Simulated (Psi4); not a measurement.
# C2H3In (SMILES C#[C][InH2]) at PBE/def2-TZVP (core potential, sweep point 3)

What is the vertical ionisation energy of C2H3In at PBE/def2-TZVP (core potential, sweep point 3)? Input form: a Python script.

Program for the calculation: Psi4 1.11.

4 further runs of the same task are left out: 4 set aside as unsound or not needed. Runs told in other sessions of the task aren't counted.

### 1 The structure to begin with

The species is C2H3In (6 atoms), meant as a singlet with charge 0. As SMILES, `C#[C][InH2]`. Geometry: relaxed at PBE0-D4/def2-TZVP.

Bond lengths: C1–C2 1.210 Å, C2–In3 2.097 Å, C1–H4 1.067 Å, In3–H5 1.713 Å, In3–H6 1.713 Å. Angles: C1–C2–In3 180.0°, C2–C1–H4 180.0°, C2–In3–H5 117.0°, C2–In3–H6 117.0°, H5–In3–H6 126.0°.

### 2 A single-point energy at PBE/def2-TZVP (core potential, sweep point 3)

File job.py:

```python
import psi4

psi4.set_memory('1600 MB')
psi4.set_num_threads(1)
psi4.core.set_output_file('output.dat', False)

geom = psi4.geometry("""
0 1
C     -0.186600    -1.928000     0.015100
C     -0.070400    -0.723400     0.005900
In     0.131900     1.363900    -0.010600
H     -0.289000    -2.989600     0.023300
H      0.673500     2.081500    -1.468800
H     -0.259400     2.195500     1.435000
symmetry c1
""")

psi4.set_options({
    'reference': 'rks',
    'puream': True,
    'scf_type': 'pk',
    'dft_radial_points': 35,
    'dft_spherical_points': 110,
})

E = psi4.energy('pbe/def2-TZVP', molecule=geom)
print('E =', round(E, 9))
for k, v in sorted(psi4.core.scalar_variables().items()):
    print(f'{k:45s} {v:18.10f}')
```

On the command line:

```sh
$ python job.py
```

output.dat:

```text
[...]
    !!!  WARNING: ECP capability is in beta. Please check occupations closely.  !!!
[...]
  Running in c1 symmetry.
[...]
  Nuclear repulsion =   91.358346393140707
[...]
  Multiplicity = 1
[...]
  Nalpha       = 18
  Nbeta        = 18
[...]
    Number of basis functions: 130
[...]
   @RKS iter   1:  -267.42949196054383   -7.11794e-01   7.85062e-03 DIIS/ADIIS
[...]
   @RKS iter  10:  -267.97135356001201   -1.26909e-08   2.49411e-07 DIIS
[...]
    Orbital Energies [Eh]
    ---------------------
    Doubly Occupied:
       1A     -9.878973     2A     -9.874478     3A     -4.489626
       4A     -2.938368     5A     -2.925163     6A     -2.924805
       7A     -0.705883     8A     -0.698019     9A     -0.696564
      10A     -0.695681    11A     -0.692904    12A     -0.660339
      13A     -0.482537    14A     -0.407543    15A     -0.293775
      16A     -0.277038    17A     -0.254665    18A     -0.242218
[...]
  @RKS Final Energy:  -267.97135356001201
   => Energetics <=
    Nuclear Repulsion Energy =             91.3583463931407067
    One-Electron Energy =                -620.3107281376342144
    Two-Electron Energy =                 289.4438274747732294
    DFT Exchange-Correlation Energy =     -28.4627992902917093
    Empirical Dispersion Energy =           0.0000000000000000
    VV10 Nonlocal Energy =                  0.0000000000000000
    Total Energy =                       -267.9713535600120053
[...]
 Multipole Moments:
 ------------------------------------------------------------------------------------
     Multipole            Electronic (a.u.)      Nuclear  (a.u.)        Total (a.u.)
 ------------------------------------------------------------------------------------
 L = 1.  Multiply by 2.5417464519 to convert [e a0] to [Debye]
 Dipole X            :          3.2990184           -3.2900290            0.0089894
 Dipole Y            :         34.0863817          -33.9949526            0.0914291
 Dipole Z            :         -0.2663175            0.2657071           -0.0006104
 Magnitude           :                                                    0.0918720
[...]
```

Standard output:

```text
E = -267.97135356
CURRENT ENERGY                                   -267.9713535600
CURRENT REFERENCE ENERGY                         -267.9713535600
DD SOLVATION ENERGY                                 0.0000000000
DFT FUNCTIONAL TOTAL ENERGY                      -267.9713535600
DFT TOTAL ENERGY                                 -267.9713535600
DFT VV10 ENERGY                                     0.0000000000
DFT XC ENERGY                                     -28.4627992903
GRID ELECTRONS ALPHA                               18.0001922463
GRID ELECTRONS BETA                                18.0001922463
GRID ELECTRONS TOTAL                               36.0003844926
NUCLEAR REPULSION ENERGY                           91.3583463931
ONE-ELECTRON ENERGY                              -620.3107281376
PCM POLARIZATION ENERGY                             0.0000000000
PE ENERGY                                           0.0000000000
SCF ITERATION ENERGY                             -267.9713535600
SCF ITERATIONS                                     10.0000000000
SCF TOTAL ENERGY                                 -267.9713535600
TWO-ELECTRON ENERGY                               289.4438274748
XC GRID RADIAL POINTS                              35.0000000000
XC GRID SPHERICAL POINTS                          110.0000000000
XC GRID TOTAL POINTS                            22586.0000000000
```

Wall time 4.2 s (1 thread of AMD EPYC 9R45 (Zen 5), shared host); peak memory 0.82 GiB.

### 3 The doublet cation, same level

File run.py:

```python
import psi4

psi4.set_memory(1600000000)
psi4.set_num_threads(1)
psi4.set_output_file('c2h3in.out', False)

m = psi4.geometry("""
1 2
C     -0.186600    -1.928000     0.015100
C     -0.070400    -0.723400     0.005900
In     0.131900     1.363900    -0.010600
H     -0.289000    -2.989600     0.023300
H      0.673500     2.081500    -1.468800
H     -0.259400     2.195500     1.435000
symmetry c1
""")

options = {'basis': 'def2-TZVP', 'reference': 'uks', 'puream': True, 'scf_type': 'pk', 'dft_radial_points': 35, 'dft_spherical_points': 110, 'maxiter': 100}
psi4.set_options(options)

result, w = psi4.energy('PBE', return_wfn=True)
print('E =', round(result, 9))
```

On the command line:

```sh
$ python run.py
```

c2h3in.out:

```text
[...]
    !!!  WARNING: ECP capability is in beta. Please check occupations closely.  !!!
[...]
  Running in c1 symmetry.
[...]
  Nuclear repulsion =   91.358346393140707
[...]
  Multiplicity = 2
[...]
  Nalpha       = 18
  Nbeta        = 17
[...]
    Number of basis functions: 130
[...]
   @UKS iter   1:  -267.09742435314951   -3.79726e-01   7.55528e-03 ADIIS/DIIS
[...]
   @UKS iter  13:  -267.62033846617686   -2.37067e-08   5.77605e-07 DIIS
[...]
   @S^2 Observed:                7.555264629E-01
[...]
    Orbital Energies [Eh]
    ---------------------
    Alpha Occupied:
       1A    -10.138593     2A    -10.126270     3A     -4.718374
       4A     -3.164534     5A     -3.155982     6A     -3.153845
       7A     -0.936090     8A     -0.930430     9A     -0.924128
      10A     -0.923483    11A     -0.921964    12A     -0.912336
      13A     -0.707885    14A     -0.635859    15A     -0.525766
      16A     -0.518964    17A     -0.492344    18A     -0.489731
    Alpha Virtual:
      19A     -0.298921    20A     -0.242993    21A     -0.236136
      22A     -0.197663    23A     -0.163515    24A     -0.105123
      25A     -0.103304    26A     -0.101235    27A     -0.081355
[...]
  @UKS Final Energy:  -267.62033846617686
   => Energetics <=
    Nuclear Repulsion Energy =             91.3583463931407067
    One-Electron Energy =                -611.9174855825292525
    Two-Electron Energy =                 281.1195545924695125
    DFT Exchange-Correlation Energy =     -28.1807538692577637
    Empirical Dispersion Energy =           0.0000000000000000
    VV10 Nonlocal Energy =                  0.0000000000000000
    Total Energy =                       -267.6203384661768609
  UHF NO Occupations:
  HONO-2 :   16  A 1.9989876
  HONO-1 :   17  A 1.9986139
[...]
 Multipole Moments:
 ------------------------------------------------------------------------------------
     Multipole            Electronic (a.u.)      Nuclear  (a.u.)        Total (a.u.)
 ------------------------------------------------------------------------------------
 L = 1.  Multiply by 2.5417464519 to convert [e a0] to [Debye]
 Dipole X            :          3.1859640           -3.2900290           -0.1040650
 Dipole Y            :         32.9166109          -33.9949526           -1.0783417
 Dipole Z            :         -0.2574403            0.2657071            0.0082668
 Magnitude           :                                                    1.0833830
[...]
```

The script printed:

```text
E = -267.620338466
```

It took 5.4 s on 1 thread of AMD EPYC 9R45 (Zen 5), shared host; peak memory 0.82 GiB.

### 4 Results

At PBE/def2-TZVP (core potential, sweep point 3):

```
                                          quantity          value
                      singlet C2H3In: total energy  -267.97135 Eh
                     singlet C2H3In: dipole moment         0.23 D
                       singlet C2H3In: HOMO energy       -6.59 eV
                       singlet C2H3In: LUMO energy       -2.74 eV
                     singlet C2H3In: HOMO–LUMO gap        3.85 eV
                      doublet cation: total energy  -267.62034 Eh
doublet cation: HOMO energy (highest over α and β)      -13.17 eV
 doublet cation: LUMO energy (lowest over α and β)      -12.47 eV
                              doublet cation: ⟨S²⟩          0.756
vertical ionisation energy (to the doublet cation)       9.552 eV
```

Removing an electron at fixed nuclei costs 9.55 eV (922 kJ/mol). The negative HOMO energy of the first species, 6.59 eV, lies 2.96 eV below that difference.
